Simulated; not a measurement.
# Fe3GeTe2: single point

The task, for Fe3GeTe2: one run (single point).

Computed with an electronic-structure code (DFT LDA, scalar-relativistic, plane waves, PAW, unless a step's input says otherwise).

## 1. Starting point

The structure is hexagonal, space group P6_3/mmc (No. 194). The conventional cell has a = 3.978 Å, b = 3.978 Å, c = 16.281 Å, α = 90.00°, β = 90.00°, γ = 120.00°. Fe (site symmetry 3m) has 4 Fe at 2.54 to 2.62 Å and 3 Ge at 2.62 Å and 3 Te at 2.66 Å as nearest neighbours. Fe (site symmetry -6m2) is surrounded by 3 Ge at 2.30 Å and 2 Te at 2.62 Å and 6 Fe at 2.62 Å. Around Ge (site symmetry -6m2) lie 9 Fe at 2.30 to 2.62 Å. Around Te (site symmetry 3m) lie 4 Fe at 2.62 to 2.66 Å.

As a file:

```
CELL_PARAMETERS angstrom
3.97790 0.00000 0.00000
-1.98895 3.44496 0.00000
0.00000 0.00000 16.28100
ATOMIC_POSITIONS crystal
Fe 0.00000 0.00000 0.67200
Fe 0.00000 0.00000 0.32800
Fe 0.00000 0.00000 0.82800
Fe 0.00000 0.00000 0.17200
Fe 0.66667 0.33333 0.75000
Fe 0.33333 0.66667 0.25000
Ge 0.33333 0.66667 0.75000
Ge 0.66667 0.33333 0.25000
Te 0.66667 0.33333 0.58910
Te 0.33333 0.66667 0.41090
Te 0.33333 0.66667 0.08910
Te 0.66667 0.33333 0.91090
```

## 2. Single point: Fe3GeTe2, moments ++++++

input.yaml

```yaml
crystal:
  lattice:
    - [3.9779, 0.0, 0.0]
    - [-1.98895, 3.4449624537, 0.0]
    - [0.0, 0.0, 16.281]
  atoms:
    - { symbol: Fe, position: [0.0, 0.0, 0.672], spin: 2.2 }
    - { symbol: Fe, position: [0.0, 0.0, 0.328], spin: 2.2 }
    - { symbol: Fe, position: [0.0, 0.0, 0.828], spin: 2.2 }
    - { symbol: Fe, position: [0.0, 0.0, 0.172], spin: 2.2 }
    - { symbol: Fe, position: [0.6666666667, 0.3333333333, 0.75], spin: 1.5 }
    - { symbol: Fe, position: [0.3333333333, 0.6666666667, 0.25], spin: 1.5 }
    - { symbol: Ge, position: [0.3333333333, 0.6666666667, 0.75] }
    - { symbol: Ge, position: [0.6666666667, 0.3333333333, 0.25] }
    - { symbol: Te, position: [0.6666666667, 0.3333333333, 0.5891] }
    - { symbol: Te, position: [0.3333333333, 0.6666666667, 0.4109] }
    - { symbol: Te, position: [0.3333333333, 0.6666666667, 0.0891] }
    - { symbol: Te, position: [0.6666666667, 0.3333333333, 0.9109] }
magnetization:
  spin_polarized: true
scf:
  occupations: { method: fermi_dirac, width: 0.05 }
output:
  forces: true
  stress: true
  populations: true
  eigenstates:
    nscf_kmesh: { grid: [12, 12, 3] }
    top_band: c150
    exchange_couplings: { magnetic: [{ species: Fe }] }
  write_density: true
  write_potential: true
  elf: true
  volumetric_format: npy
hamiltonian:
  xc: lda
kpoints:
  mp_grid: { grid: [12, 12, 3] }
```

Command:

```
$ dft run input.yaml --threads 8 --pin off --max-ram 24576MiB --backend cpu --events-out ev --progress --plain --runs-dir out
```

The program printed:

```text
Warning: RAYON_NUM_THREADS=8 ignored (pool sized by the plan → 8); use --threads N
Engine: dft, x86_64-unknown-linux-gnu
Pseudopotentials: kind: paw
Pseudopotential: Fe, paw, valence charge 16, recommended cutoff 420 eV (normal), Fe.paw
Pseudopotential: Ge, paw, valence charge 14, recommended cutoff 420 eV (normal), Ge.paw
Pseudopotential: Te, paw, valence charge 16, recommended cutoff 420 eV (normal), Te.paw
Functional definition: SPW92
  exchange = slater_x
  correlation = pw_c
Crystal: 12 atoms, lattice volume = 223.110 Å³
Basis set: ecut = 420 eV, 4387 PW (Γ)
Bands: 120, of which v1, the nominal top of the filled ones, is band 94 counted from 1 (93 counted from 0)
Symmetry: 24 space group operations
Space group: P63/mmc (ITA 194), of the structure as read, at distance tolerance 6.1e-5 Å
Magnetic group: BNS 194.263 (UNI 1493), of the structure as read, at distance tolerance 6.1e-5 Å
k-points: 38 of 432
Non-local potential: Fe, projectors of the file, l = 0: 3, l = 1: 2, l = 2: 3, l = 3: 1
Non-local potential: Ge, projectors of the file, l = 0: 2, l = 1: 2, l = 2: 3, l = 3: 1
Non-local potential: Te, projectors of the file, l = 0: 2, l = 1: 2, l = 2: 2, l = 3: 2
PAW form: soft (Blöchl's): semilocal exchange-correlation on the pseudo side does not see the compensation charge
PAW frozen core: Fe, regenerated for the run's functional, and the local potential with it (the file was generated under x = pbe(κ = 0.804, μ = 0.2195149727645171), c = pbe(β = 0.06672455060314922))
PAW frozen core: Ge, regenerated for the run's functional, and the local potential with it (the file was generated under x = pbe(κ = 0.804, μ = 0.2195149727645171), c = pbe(β = 0.06672455060314922))
PAW frozen core: Te, regenerated for the run's functional, and the local potential with it (the file was generated under x = pbe(κ = 0.804, μ = 0.2195149727645171), c = pbe(β = 0.06672455060314922))
PAW one-centre angular grid: Fe, 590 points (default); XC on 64 Gauss nodes
PAW one-centre angular grid: Ge, 590 points (default); XC on 64 Gauss nodes
PAW one-centre angular grid: Te, 590 points (default); XC on 64 Gauss nodes
Initial density: superposition of atomic densities (chi_scale 0.1, normalization cell)
Starting moments: Σ|m| = 11.8 μB on 6 of 12 sites
Initial wavefunctions: pseudopotential atomic-orbital guess
Functional: x = slater, c = lda
SCF iter   1: F=—  HF=-62257.060521 eV  |F-HF|=—  |Δ(HF+E_count)|=         —  Δρ=2.92e-2 (↑2.71e-2 ↓2.92e-2)  dr2=2.25e1  dr2_m=4.78e-1  M=10.315 μB ∫|m|=11.362 μB  β_m=0.30  ethr=3.10e-3  ⟨swp⟩=6.0  Hψ=32854  notcnv=0  defer=35
Mixer restart at iter 1: flushing history
preconditioner: auto → Kerker (q_TF=auto, 2.652 Å⁻¹)  [metal: Δε(μ)=0.006 eV  Ē_g=7.628 eV  σ=0.050 eV  W_gap=0.03  n_scr=66 (ndim 8)  ℏωp=22.2 eV  f_vac=0.023  D(μ)=12.14/eV (n_scr^D=94)]
spin=Collinear: Kerker preconditioning applied to the charge; magnetization (m = ρ↑ − ρ↓) channel mixes plain (no charge-response kernel on spin).
SCF iter   2: F=—  HF=-62258.385463 eV  |F-HF|=—  |Δ(HF+E_count)|=    1.32e0  Δρ=2.19e-2 (↑1.69e-2 ↓2.19e-2)  dr2=2.21e1  dr2_m=1.83e-1  M=10.260 μB ∫|m|=11.355 μB  β_m=0.63  ethr=3.10e-3  ⟨swp⟩=2.0  Hψ=11249  notcnv=0  defer=845
SCF iter   3: F=—  HF=-62262.290534 eV  |F-HF|=—  |Δ(HF+E_count)|=    3.91e0  Δρ=1.73e-2 (↑1.22e-2 ↓1.73e-2)  dr2=1.61e1  dr2_m=3.71e-2  M=9.960 μB ∫|m|=11.054 μB  β_m=0.76  ethr=3.10e-3  ⟨swp⟩=2.1  Hψ=10375  notcnv=0  defer=910
SCF iter   4: F=—  HF=-62261.203775 eV  |F-HF|=—  |Δ(HF+E_count)|=    1.09e0  Δρ=1.61e-2 (↑1.61e-2 ↓6.61e-3)  dr2=1.58e0  dr2_m=1.43e-1  M=10.043 μB ∫|m|=11.030 μB  β_m=0.73  ethr=3.10e-3  ⟨swp⟩=3.0  Hψ=13887  notcnv=0  defer=931
SCF iter   5: F=—  HF=-62261.099475 eV  |F-HF|=—  |Δ(HF+E_count)|=   1.04e-1  Δρ=1.96e-2 (↑1.06e-2 ↓1.96e-2)  dr2=1.35e0  dr2_m=1.82e-1  M=10.602 μB ∫|m|=11.517 μB  β_m=0.78  ethr=8.42e-4  ⟨swp⟩=3.0  Hψ=17817  notcnv=0  defer=930
SCF iter   6: F=—  HF=-62261.518490 eV  |F-HF|=—  |Δ(HF+E_count)|=   4.19e-1  Δρ=1.76e-2 (↑6.42e-3 ↓1.76e-2)  dr2=9.51e-1  dr2_m=1.50e-1  M=11.054 μB ∫|m|=11.970 μB  β_m=0.28  ethr=7.19e-4  ⟨swp⟩=2.9  Hψ=12646  notcnv=0  defer=930
SCF iter   7: F=—  HF=-62261.558968 eV  |F-HF|=—  |Δ(HF+E_count)|=   4.05e-2  Δρ=7.39e-3 (↑7.39e-3 ↓2.30e-3)  dr2=3.18e-1  dr2_m=1.73e-2  M=10.948 μB ∫|m|=11.945 μB  β_m=0.59  ethr=5.06e-4  ⟨swp⟩=2.3  Hψ=13145  notcnv=0  defer=927
SCF iter   8: F=—  HF=-62261.559027 eV  |F-HF|=—  |Δ(HF+E_count)|=   5.92e-5  Δρ=4.31e-3 (↑4.31e-3 ↓1.81e-3)  dr2=1.26e-1  dr2_m=3.63e-3  M=11.186 μB ∫|m|=12.182 μB  β_m=0.65  ethr=1.69e-4  ⟨swp⟩=2.0  Hψ=9988  notcnv=0  defer=923
SCF iter   9: F=—  HF=-62261.543458 eV  |F-HF|=—  |Δ(HF+E_count)|=         —  Δρ=1.12e-3 (↑1.12e-3 ↓6.19e-4)  dr2=1.09e-2  dr2_m=4.87e-4  M=11.320 μB ∫|m|=12.310 μB  β_m=0.65  ethr=6.68e-5  ⟨swp⟩=2.0  Hψ=10068  notcnv=0  defer=923
SCF iter  10: F=—  HF=-62261.542161 eV  |F-HF|=—  |Δ(HF+E_count)|=   1.30e-3  Δρ=3.93e-4 (↑3.93e-4 ↓3.06e-4)  dr2=1.16e-3  dr2_m=1.54e-4  M=11.365 μB ∫|m|=12.353 μB  β_m=0.82  ethr=5.80e-6  ⟨swp⟩=1.6  Hψ=9281  notcnv=0  defer=923
SCF iter  11: F=—  HF=-62261.542006 eV  |F-HF|=—  |Δ(HF+E_count)|=   1.55e-4  Δρ=2.15e-4 (↑1.67e-4 ↓2.15e-4)  dr2=4.13e-4  dr2_m=2.99e-6  M=11.373 μB ∫|m|=12.360 μB  β_m=0.89  ethr=6.16e-7  ⟨swp⟩=2.0  Hψ=12810  notcnv=0  defer=923
SCF iter  12: F=—  HF=-62261.542021 eV  |F-HF|=—  |Δ(HF+E_count)|=   1.49e-5  Δρ=8.38e-5 (↑5.07e-5 ↓8.38e-5)  dr2=8.48e-5  dr2_m=2.62e-6  M=11.375 μB ∫|m|=12.363 μB  β_m=0.95  ethr=2.20e-7  ⟨swp⟩=2.0  Hψ=12900  notcnv=0  defer=923
SCF iter  13: F=—  HF=-62261.542012 eV  |F-HF|=—  |Δ(HF+E_count)|=   8.81e-6  Δρ=1.36e-4 (↑9.79e-5 ↓1.36e-4)  dr2=1.59e-4  dr2_m=1.01e-6  M=11.375 μB ∫|m|=12.364 μB  β_m=0.82  ethr=4.51e-8  ⟨swp⟩=2.0  Hψ=12910  notcnv=0  defer=923
SCF iter  14: F=—  HF=-62261.542007 eV  |F-HF|=—  |Δ(HF+E_count)|=   4.91e-6  Δρ=1.19e-5 (↑9.89e-6 ↓1.19e-5)  dr2=1.25e-6  dr2_m=3.45e-8  M=11.376 μB ∫|m|=12.364 μB  β_m=0.91  ethr=4.51e-8  ⟨swp⟩=2.0  Hψ=11289  notcnv=0  defer=923
SCF iter  15: F=—  HF=-62261.542007 eV  |F-HF|=—  |Δ(HF+E_count)|=   3.12e-7  Δρ=9.32e-6 (↑4.49e-6 ↓9.32e-6)  dr2=6.02e-7  dr2_m=5.24e-8  M=11.376 μB ∫|m|=12.364 μB  β_m=0.95  ethr=6.67e-10  ⟨swp⟩=2.0  Hψ=14134  notcnv=0  defer=923
SCF iter  16: F=—  HF=-62261.542007 eV  |F-HF|=—  |Δ(HF+E_count)|=   4.46e-8  Δρ=7.90e-6 (↑5.41e-6 ↓7.90e-6)  dr2=8.19e-8  dr2_m=7.98e-8  M=11.376 μB ∫|m|=12.364 μB  β_m=0.88  ethr=3.20e-10  ⟨swp⟩=2.0  Hψ=11116  notcnv=0  defer=923
SCF iter  17: F=-62261.542007 eV  HF=-62261.542007 eV  |F-HF|=2.44e-9  |Δ(HF+E_count)|=   4.50e-9  Δρ=9.76e-7 (↑7.27e-7 ↓9.76e-7)  dr2=5.65e-9  dr2_m=1.11e-10  M=11.376 μB ∫|m|=12.364 μB  ethr=4.36e-11  ⟨swp⟩=13.5  Hψ=62437  notcnv=0
SCF 1 converged in 17 iterations: F = -62261.542007 eV  dr2 = 5.65e-9
WARN: an SCF from antiferromagnetic starting moments (-2.20, 2.20, -2.20, 2.20, -1.50, 1.50, 0.00, 0.00, 0.00, 0.00, 0.00, 0.00 Bohr magnetons, atom by atom) was not made, by what the run has read of turns of its moments that order reads lower: the deck asks for what bars it, or types moments that do (magnetization.spin_polarized, in the input reference, names some of the keys), or the run goes by scf.lower_state_search: light, the default, which as a rule tries one only behind a close that has lost an order of both signs, or on which an open d or half-filled 4f shell of a PAW file has lost a moment that was set nearer to Hund's than to what is left; or, under a Hubbard U, one that names an f shell that the input leaves bare beside given moments, or a larger moment for a shell of low spin that is given one. standard, with a start from the atoms, tries one behind each close (in a relaxation, ahead of its steps or at their end). To set out from that order, type those moments (crystal.atoms[].spin; where shells were raised to Hund's moment, beside crystal.symmetry.detect: false) under scf.lower_state_search: light. The bands of the close that named these starting moments, or of the one ahead of a search that led to it (under cold or Methfessel-Paxton smearing those of the Gaussian ahead of it) read a cost of -49.54 meV for the turn to them, carried on from a small turn (-49.54 by the pairs of d shells alone)
NSCF: frozen V_eff on 38 k-points
Exchange couplings: 0 of 10 parts done
Exchange couplings: 1 of 10 parts done
Exchange couplings: 2 of 10 parts done
Exchange couplings: 3 of 10 parts done
Exchange couplings: 4 of 10 parts done
Exchange couplings: 5 of 10 parts done
Exchange couplings: 6 of 10 parts done
Exchange couplings: 7 of 10 parts done
Exchange couplings: 8 of 10 parts done
Exchange couplings: 9 of 10 parts done
Exchange couplings: 0 of 12 parts done
Exchange couplings: 1 of 12 parts done
Exchange couplings: 2 of 12 parts done
Exchange couplings: 3 of 12 parts done
Exchange couplings: 4 of 12 parts done
Exchange couplings: 5 of 12 parts done
Exchange couplings: 6 of 12 parts done
Exchange couplings: 7 of 12 parts done
Exchange couplings: 8 of 12 parts done
Exchange couplings: 9 of 12 parts done
Exchange couplings: 10 of 12 parts done
Exchange couplings: 11 of 12 parts done
SCF converged after 17 iterations
Magnetization: 11.3763 μB (99.6881 up, 88.3119 down)
Absolute magnetization: 12.3777 μB (∫|ρ↑−ρ↓|, with the PAW one-centre terms)
Spin contamination: 0.3583 ħ² per cell (⟨S²⟩ above its minimum at these occupations)
Per-site moments (μB) at R_I (Å): [(2.156174681427152, 1.047682349999999), (2.156174681427152, 1.0476823500000003), (2.156174681427148, 1.047682349999999), (2.156174681427148, 1.0476823500000003), (1.3810777829829943, 0.9473646747694413), (1.3810777829829937, 0.9473646747694413), (-0.048624248825698366, 0.9473646747694413), (-0.04862424882569753, 0.9473646747694413), (-0.027033528168127336, 1.0805903212499999), (-0.02703352816812774, 1.0805903212499999), (-0.02703352816812809, 1.0805903212499999), (-0.027033528168126965, 1.0805903212499999)]
Free energy (F): -62261.542007 eV
Harris-Foulkes:  -62261.542007 eV  (|F-HF|=2.44e-9)
Internal energy: -62261.435677 eV  (E = F + TS)
E sigma→0 (E₀):  -62261.488842 eV
Entropy (-TS):   -0.106330 eV (-8.861 meV/atom)
Fermi energy:    12.985887 eV
--- Per-component energies (eV) ---
  E_band       = -2787.059671
  E_kinetic    = 3073.338033
  E_local      = -33176.257947  (includes V_loc(G=0)·N_el)
  E_nonlocal   = 970.174419
  E_hartree    = 15889.677797
  E_xc         = -1352.159342
  E_vxc        = -1464.081514  (∫ρ·V_xc dr)
  E_paw        = -29765.172847  (= ΣΔE_a)
  E_vpaw       = -3969.600775  (= ΣTr[D̂ρ^β])
  E_aug_tail   = 0.004634  (compensation charges beyond the density's cutoff)
  E_ewald      = -17909.980935
  E_core_change = 8.940511  (= ΣΔE_core)
  E_smearing   = -0.106330  (= −TS)
  E_closure    = 0.000000  (closes the sum)
  Σ components = -62261.542007   (vs F -62261.542007, Δ=0.00e0)
--- Forces (eV/Å), atoms counted from 1 ---
  atom   1  Fe    -0.00000000    -0.00000000     0.50897602
  atom   2  Fe    -0.00000000     0.00000000    -0.50897602
  atom   3  Fe    -0.00000000     0.00000000    -0.50897602
  atom   4  Fe     0.00000000     0.00000000     0.50897602
  atom   5  Fe     0.00000000    -0.00000000     0.00000000
  atom   6  Fe     0.00000000     0.00000000     0.00000000
  atom   7  Ge     0.00000000    -0.00000000     0.00000000
  atom   8  Ge     0.00000000     0.00000000     0.00000000
  atom   9  Te     0.00000000     0.00000000     0.79905629
  atom  10  Te     0.00000000    -0.00000000    -0.79905629
  atom  11  Te     0.00000000    -0.00000000     0.79905629
  atom  12  Te    -0.00000000     0.00000000    -0.79905629
  max |Σ_I F_I| component: 4.84e-17 eV/Å
--- Stress (GPa, compression-positive) ---
       -6.062581       0.000000       0.000000
       -0.000000      -6.062581       0.000000
        0.000000       0.000000      -8.131853
  P = ⅓ Tr σ = -6.7523 GPa (-67.523 kbar)
--- Band table (eV; the first three rows and the last of 76) ---
  k-point 0 ↑: bands = ["-74.4533", "-74.4533", "-74.4410", "-74.4410", "-73.9668", "-73.9668", "-40.9870", "-40.9870", "-40.9870", "-40.9870", "-40.9714", "-40.9714", "-40.9714", "-40.9714", "-40.8013", "-40.8013", "-40.6995", "-40.6995", "-40.5014", "-40.5014", "-40.4179", "-40.4179", "-40.4179", "-40.4179", "-24.1023", "-24.1021", "-24.1008", "-24.1006", "-24.0917", "-24.0917", "-24.0916", "-24.0916", "-24.0866", "-24.0866", "-24.0865", "-24.0865", "-24.0596", "-24.0596", "-24.0596", "-24.0596", "-24.0587", "-24.0587", "-24.0587", "-24.0587", "-11.7993", "-11.7993", "-11.7624", "-11.7624", "-11.7624", "-11.7624", "-11.6988", "-11.6988", "-11.6988", "-11.6988", "-0.2523", "0.1206", "0.2594", "0.9215", "2.5820", "3.1017", "7.1026", "7.9908", "8.1435", "8.1435", "8.1509", "8.1509", "8.5817", "9.1190", "9.1198", "9.1198", "9.1556", "9.1556", "9.7788", "9.7788", "9.8075", "9.8075", "10.5467", "10.7643", "10.7643", "10.7649", "10.7649", "10.9489", "10.9675", "10.9675", "10.9778", "10.9778", "11.8008", "12.0136", "12.0136", "12.0163", "12.0163", "12.4970", "12.7301", "13.3387", "13.3387", "13.5540", "13.5540", "13.6999", "13.6999", "13.7914", "14.0250", "14.0250", "14.0706", "15.0471", "16.0770", "16.3848", "16.6261", "16.6261", "16.6337", "16.6337", "17.5416", "17.7220", "17.7220", "17.7671", "18.1867", "18.1867", "18.3008", "18.5351", "19.2049", "19.2049"]
[... 3 lines left out ...]
--- Löwdin populations: 12 sites ---
  site symbol       q [e]    m [muB]
     0     Fe     15.5531     2.2026
     1     Fe     15.5531     2.2026
     2     Fe     15.5531     2.2026
     3     Fe     15.5531     2.2026
     4     Fe     15.7293     1.4353
     5     Fe     15.7293     1.4353
     6     Ge     14.4471    -0.1290
     7     Ge     14.4471    -0.1290
     8     Te     16.0636    -0.0112
     9     Te     16.0636    -0.0112
    10     Te     16.0636    -0.0112
    11     Te     16.0636    -0.0112
  spilling = 0.006279 (of n_electrons = 188.000000)
```

Caution: the run may have ended on a state that is not the lowest.

Run time: 28 min. Hardware: 8 threads of Intel Xeon 6975P-C (Granite Rapids), shared host; peak memory 9.1 GiB.

By site:

| atom | moment in the atom's sphere (μB) | Löwdin electrons |
| --- | --- | --- |
| Fe1 | 2.16 | 15.55 |
| Fe2 | 2.16 | 15.55 |
| Fe3 | 2.16 | 15.55 |
| Fe4 | 2.16 | 15.55 |
| Fe5 | 1.38 | 15.73 |
| Fe6 | 1.38 | 15.73 |
| Ge7 | -0.05 | 14.45 |
| Ge8 | -0.05 | 14.45 |
| Te9 | -0.03 | 16.06 |
| Te10 | -0.03 | 16.06 |
| Te11 | -0.03 | 16.06 |
| Te12 | -0.03 | 16.06 |

The Löwdin counts miss 1.18 of the 188 electrons, which the atomic orbitals do not span, so they are no charges.

Density in a lattice plane of the grid's cell (edges 3.98 and 16.28 Å, at 0.333 of the third edge), which holds Fe and Ge and Te.

Values in e/Å³, 12 rows by 6 columns:
```
 0.24  0.09  0.25  2.58 15.57  2.90
 0.22  0.25  0.22  0.30  0.41  0.30
 0.34  0.36  0.35  2.64 29.56  3.13
 0.22  0.25  0.22  0.30  0.41  0.30
 0.24  0.09  0.25  2.58 15.57  2.90
 0.06  0.05  0.06  0.11  0.17  0.11
 0.25  0.42  0.25  0.08  0.02  0.08
 0.22  0.33  0.22  0.14  0.14  0.14
 0.36  0.32  0.35  1.44 41.56  1.83
 0.22  0.33  0.22  0.14  0.14  0.14
 0.25  0.42  0.25  0.08  0.02  0.08
 0.06  0.05  0.06  0.11  0.17  0.11
```
Columns run along the first of these edges and rows up along the second, over one cell in 6 and 12 even steps from the bottom left corner. Atoms in the plane (fractional): Fe at (0.67, 0.75), Ge at (0.67, 0.25), Te at (0.67, 0.59), Te at (0.67, 0.91).

ELF in the same plane.

Ten even steps from ' ' (0.03) to '@' (0.85):
```
**  ****--**
**::**--  --
--..--++++++
------..::..
==++==--@@--
------..::..
--..--++++++
**::**--  --
**  ****--**
  ..  --**--
**##++      
**##**..  ..
------..  ..
------==--==
==::==--  --
------==--==
------..  ..
**##**..  ..
**##++      
  ..  --**--
```
Columns run along the first of these edges and rows up along the second, over one cell in 6 and 20 even steps from the bottom left corner. Atoms in the plane (fractional): Fe at (0.67, 0.75), Ge at (0.67, 0.25), Te at (0.67, 0.59), Te at (0.67, 0.91).

Both are smooth fields of the valence electrons: close to the nuclei they are not physical.

Spin density (up less down) in a lattice plane of the grid's cell (edges 3.98 and 16.28 Å, at 0.333 of the third edge), which holds Fe and Ge and Te.

Ten even steps from '0' (-0.02 e/Å³) to '9' (3.03 e/Å³):
```
000000
000000
000000
000000
000091
000000
000000
000000
000000
000000
000000
000000
000000
000000
000000
000000
000000
000000
000000
000000
```
Columns run along the first of these edges and rows up along the second, over one cell in 6 and 20 even steps from the bottom left corner. Atoms in the plane (fractional): Fe at (0.67, 0.75), Ge at (0.67, 0.25), Te at (0.67, 0.59), Te at (0.67, 0.91).

The highest ELF values outside the cores: 0.69 beside Te, off the lines to its neighbours, 1.3 Å from Te; 0.48 beside Ge, off the lines to its neighbours, 1.2 Å from Ge.

## 3. The runs side by side

| step | volume (Å³/atom) | pressure (GPa) | energy (eV) | gap on the mesh (eV) | moment (μB/cell) | largest site moment (μB) | time |
| --- | --- | --- | --- | --- | --- | --- | --- |
| 2 | 18.59 | -6.8 | -62261.489 | 0.00 | 11.38 | 2.16 | 28 min |

Other magnetic orders or occupations could lie lower; they were not searched in full. Spin-orbit coupling is left out for Te.
